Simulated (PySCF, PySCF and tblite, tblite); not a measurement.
# C5H8OS: a path driven as rotation about a bond, and NMR exchange

Aim: the barrier and rate of rotation about a bond in C5H8OS (`CC(=O)/C=C(/C)S`), and what it does to NMR lines.

Programs: PySCF 2.14.0 with density-fitted response routines of our own, and tblite 0.8.0. All values are computed, except where a source is named. Atoms count from 0 throughout.

### 1 The starting structure

15 atoms, charge 0, multiplicity 1; geometry from: force field or distance geometry start.

Bonds of the start (Å): C0–C1 1.50, C0–H7 1.09, C0–H8 1.09, C0–H9 1.10, C1–C3 1.50, C1–O2 1.21, C3–C4 1.34, C3–H10 1.10, C4–C5 1.50, C4–S6 1.76, C5–H11 1.10, C5–H12 1.10, C5–H13 1.10, S6–H14 1.35.

### 2 GFN2-xTB relaxation, start minimum

Job settings and geometry (Å):

```
{"job": {"xc": "GFN2-xTB", "basis": "xTB", "kind": "relax"}, "charge": 0, "multiplicity": 1}
C     -2.333800     0.185700     1.047800
C     -1.226000     0.655800     0.145000
O     -1.328300     1.657300    -0.530700
C      0.034400    -0.152800     0.179300
C      1.124600    -0.037200    -0.583900
C      2.297300    -0.960700    -0.409600
S      1.302800     1.153100    -1.861700
H     -2.322700    -0.894500     1.163900
H     -2.240900     0.659400     2.029600
H     -3.304300     0.463800     0.602500
H      0.020100    -0.941600     0.943100
H      3.200300    -0.394700    -0.152100
H      2.131600    -1.683200     0.408100
H      2.498400    -1.529500    -1.326200
H      0.142100     1.827000    -1.677200
```

Run with:

```bash
$ OMP_NUM_THREADS=1 python ens_run.py task.json out
```

The driver reads the study from task.json and runs its stages one after another.

What it wrote:

```text
step      E/eV     max force
  0    -600.49548    1.906
  1    -600.54646    0.840
  2    -600.56275    0.382
  3    -600.57486    0.342
  4    -600.58756    0.444
  5    -600.59566    0.289
  6    -600.60209    0.185
  7    -600.60813    0.194
  8    -600.61205    0.178
  9    -600.61475    0.119
 10    -600.61730    0.144
 11    -600.61999    0.157
 12    -600.62253    0.163
 13    -600.62478    0.124
 14    -600.62690    0.157
 15    -600.62875    0.123
 16    -600.62996    0.105
 17    -600.63072    0.088
 18    -600.63138    0.085
 19    -600.63203    0.086
 20    -600.63257    0.071
 21    -600.63298    0.070
 22    -600.63342    0.064
 23    -600.63401    0.104
 24    -600.63467    0.107
 25    -600.63518    0.059
 26    -600.63551    0.043
 27    -600.63580    0.049
 28    -600.63620    0.078
 29    -600.63665    0.068
 30    -600.63699    0.039
 31    -600.63717    0.031
 32    -600.63731    0.043
 33    -600.63747    0.046
 34    -600.63766    0.040
 35    -600.63785    0.047
 36    -600.63804    0.044
 37    -600.63825    0.052
 38    -600.63850    0.052
 39    -600.63883    0.052
 40    -600.63919    0.057
 41    -600.63952    0.048
 42    -600.63978    0.046
 43    -600.64000    0.051
 44    -600.64022    0.049
 45    -600.64050    0.057
 46    -600.64082    0.047
 47    -600.64112    0.039
 48    -600.64135    0.035
 49    -600.64153    0.037
 50    -600.64173    0.045
 51    -600.64196    0.049
 52    -600.64216    0.035
 53    -600.64230    0.033
 54    -600.64240    0.031
 55    -600.64251    0.031
 56    -600.64261    0.036
 57    -600.64270    0.026
 58    -600.64278    0.024
 59    -600.64286    0.026
 60    -600.64297    0.035
 61    -600.64315    0.037
 62    -600.64339    0.052
 63    -600.64369    0.067
 64    -600.64412    0.064
 65    -600.64468    0.083
 66    -600.64528    0.081
 67    -600.64488    0.168
 68    -600.64595    0.076
 69    -600.64621    0.053
 70    -600.64685    0.042
 71    -600.64722    0.045
 72    -600.64753    0.033
 73    -600.64762    0.019
 74    -600.64765    0.013
 75    -600.64768    0.014
 76    -600.64773    0.019
 77    -600.64776    0.013
 78    -600.64778    0.012
 79    -600.64780    0.010
 80    -600.64781    0.013
 81    -600.64783    0.008
 82    -600.64783    0.005
 83    -600.64784    0.004
 84    -600.64784    0.005
 85    -600.64784    0.003
 86    -600.64785    0.004
 87    -600.64785    0.003
```

Hardware: 1 thread of Arm Neoverse V1, shared host.

Gain 0.152 eV; displacement 0.23 Å root mean square.

### 3 Relaxed scan, rotation

Job settings and geometry (Å):

```
{"job": {"xc": "GFN2-xTB", "basis": "xTB", "coordinate": [["t", [3, 4, 6, 14], 0.5], ["t", [5, 4, 6, 14], 0.5]], "kind": "drive"}, "charge": 0, "multiplicity": 1}
C     -2.310687     0.223792     1.034921
C     -1.211934     0.592885     0.071972
O     -1.374102     1.505600    -0.740713
C     -0.006305    -0.187150     0.186681
C      1.116776    -0.046089    -0.563407
C      2.319092    -0.907137    -0.365441
S      1.281211     1.134830    -1.821938
H     -2.594606    -0.816759     0.889515
H     -1.957980     0.339773     2.057975
H     -3.174764     0.862581     0.873421
H     -0.009638    -0.954972     0.946985
H      3.183408    -0.286353    -0.132591
H      2.165485    -1.622829     0.437844
H      2.544050    -1.443954    -1.286309
H      0.025580     1.613770    -1.610829
```

What it wrote:

```text
point  coordinate     E/eV
  0    -75.600     -600.60792
  1    -61.100     -600.50113
  2    -46.100     -600.37115
  3    -30.900     -600.24995
  4    -15.700     -600.15175
  5     -0.300     -600.08705
  6     15.300     -600.08188
  7     30.600     -600.12716
  8     46.100     -600.26887
  9     61.000     -600.38469
 10     75.600     -600.47391
 11     90.000     -600.50240
```

The highest point is number 6, 12.1 kcal/mol above the first.

### 4 Nudged elastic band, leg 1

Changed since step 3:

```diff
@@ -1,2 +1,2 @@
-{"job": {"xc": "GFN2-xTB", "basis": "xTB", "coordinate": [["t", [3, 4, 6, 14], 0.5], ["t", [5, 4, 6, 14], 0.5]], "kind": "drive"}, "charge": 0, "multiplicity": 1}
+{"job": {"xc": "GFN2-xTB", "basis": "xTB", "kind": "neb"}, "charge": 0, "multiplicity": 1}
 C     -2.310687     0.223792     1.034921
```

What it wrote:

```text
image   E - E0 / eV
  0       0.0000
  1       0.2051
  2       0.5024
  3       0.5674
  4       0.2657
  5       0.1714
  6       0.1423
```

The highest point is number 3, 13.1 kcal/mol above the first.

### 5 Saddle search, leg 1

Job settings and geometry (Å):

```
{"job": {"xc": "GFN2-xTB", "basis": "xTB", "kind": "saddle"}, "charge": 0, "multiplicity": 1}
C     -2.416611     0.094399     1.082462
C     -1.340384     0.600362     0.151392
O     -1.505752     1.552921    -0.573219
C     -0.072981    -0.150782     0.256706
C      0.951125    -0.088413    -0.596130
C      2.239941    -0.812150    -0.406297
S      0.828832     0.815330    -2.143677
H     -2.598707    -0.962674     0.900353
H     -2.088134     0.211852     2.113586
H     -3.333008     0.657394     0.928540
H      0.019622    -0.782031     1.131537
H      3.051127    -0.097728    -0.263742
H      2.197282    -1.471968     0.457173
H      2.473017    -1.394108    -1.296687
H      1.594631     1.827595    -1.741998
```

What it wrote:

```text
step      E/eV     max force
  0    -600.08047   0.0558
  1    -600.08040   0.1349
  2    -600.07966   0.0488
  3    -600.08057   0.0419
  4    -600.08113   0.1245
  5    -600.08114   0.0150
  6    -600.08171   0.0248
  7    -600.08215   0.0378
  8    -600.08234   0.0278
  9    -600.08238   0.0086
 10    -600.08234   0.0214
 11    -600.08239   0.0022
lowest wavenumbers (cm-1): -334.9 40.3 116.6 124.6 144.4 155.7
```

Point group C1; 1 imaginary mode, 335i cm⁻¹, carried by H14. Steps downhill from it reached both ends.

### 6 Shieldings, start: PBE0/pcSseg-1 in chloroform

Job settings and geometry (Å):

```
{"job": {"kind": "nmr", "xc": "PBE0", "basis": "pcSseg-1", "solvent": "chloroform", "pop": false}, "charge": 0, "multiplicity": 1}
C     -2.310687     0.223792     1.034921
C     -1.211934     0.592885     0.071972
O     -1.374102     1.505600    -0.740713
C     -0.006305    -0.187150     0.186681
C      1.116776    -0.046089    -0.563407
C      2.319092    -0.907137    -0.365441
S      1.281211     1.134830    -1.821938
H     -2.594606    -0.816759     0.889515
H     -1.957980     0.339773     2.057975
H     -3.174764     0.862581     0.873421
H     -0.009638    -0.954972     0.946985
H      3.183408    -0.286353    -0.132591
H      2.165485    -1.622829     0.437844
H      2.544050    -1.443954    -1.286309
H      0.025580     1.613770    -1.610829
```

What it wrote:

```text
coarse grid: 13104 points
cycle   1  E = -668.0903320121  dE =  9.793e-01  |g| = 7.502e-01  |ddm| = 3.571e+00
cycle   2  E = -667.8003387091  dE =  2.900e-01  |g| = 1.423e+00  |ddm| = 1.957e+00
cycle   3  E = -668.1953161848  dE = -3.950e-01  |g| = 1.818e-01  |ddm| = 1.528e+00
cycle   4  E = -668.2027951371  dE = -7.479e-03  |g| = 4.328e-02  |ddm| = 1.909e-01
cycle   5  E = -668.2032001743  dE = -4.050e-04  |g| = 1.215e-02  |ddm| = 4.524e-02
cycle   6  E = -668.2032350504  dE = -3.488e-05  |g| = 3.837e-03  |ddm| = 1.626e-02
cycle   7  E = -668.2032380195  dE = -2.969e-06  |g| = 1.396e-03  |ddm| = 4.290e-03
final grid: 121976 points
cycle   8  E = -668.2573671718  dE = -2.392e-05  |g| = 1.303e-02  |ddm| = 3.833e-02
cycle   9  E = -668.2572962666  dE =  7.091e-05  |g| = 2.314e-02  |ddm| = 2.844e-02
cycle  10  E = -668.2574006876  dE = -1.044e-04  |g| = 2.661e-03  |ddm| = 1.959e-02
cycle  11  E = -668.2574021683  dE = -1.481e-06  |g| = 2.215e-04  |ddm| = 2.499e-03
cycle  12  E = -668.2574021781  dE = -9.802e-09  |g| = 1.363e-04  |ddm| = 4.286e-04
cycle  13  E = -668.2574021829  dE = -4.738e-09  |g| = 3.224e-05  |ddm| = 1.615e-04
cycle  14  E = -668.2574021831  dE = -2.296e-10  |g| = 1.276e-05  |ddm| = 3.964e-05
converged SCF energy = -668.2574021831

GIAO shielding tensors (ppm)
atom      isotropic    diamagn.    paramagn.     s11        s22        s33       span
  0 C      152.700     251.055     -98.355    129.058    139.191    189.851     60.792
  1 C      -19.321     249.157    -268.478    -89.982    -71.356    103.376    193.357
  2 O     -173.840     403.658    -577.498   -581.550   -280.177    340.206    921.756
  3 C       68.329     259.742    -191.413    -37.475     93.040    149.423    186.898
  4 C        5.938     262.715    -256.777    -94.253    -38.402    150.469    244.723
  5 C      156.667     246.670     -90.003    138.730    141.426    189.845     51.115
  6 S      515.763    1057.673    -541.910    153.773    656.432    737.085    583.312
  7 H       29.074      29.265      -0.191     25.737     28.542     32.943      7.207
  8 H       29.073      29.266      -0.193     25.737     28.542     32.941      7.204
  9 H       29.676      28.244       1.432     26.111     28.312     34.605      8.493
 10 H       25.133      35.901     -10.768     21.604     22.927     30.868      9.264
 11 H       29.219      28.119       1.099     25.177     27.973     34.506      9.329
 12 H       29.549      30.073      -0.524     25.071     28.355     35.220     10.149
 13 H       29.209      28.108       1.101     25.194     27.918     34.515      9.321
 14 H       17.805      27.837     -10.032      4.934     15.192     33.289     28.356
```

Wall time 19 s (1 thread of Arm Neoverse V1, shared host); peak memory 0.86 GiB.

This run: HOMO -6.81 eV, LUMO -1.64 eV; dipole 3.96 D.

(Continued in part 2 of 2.)
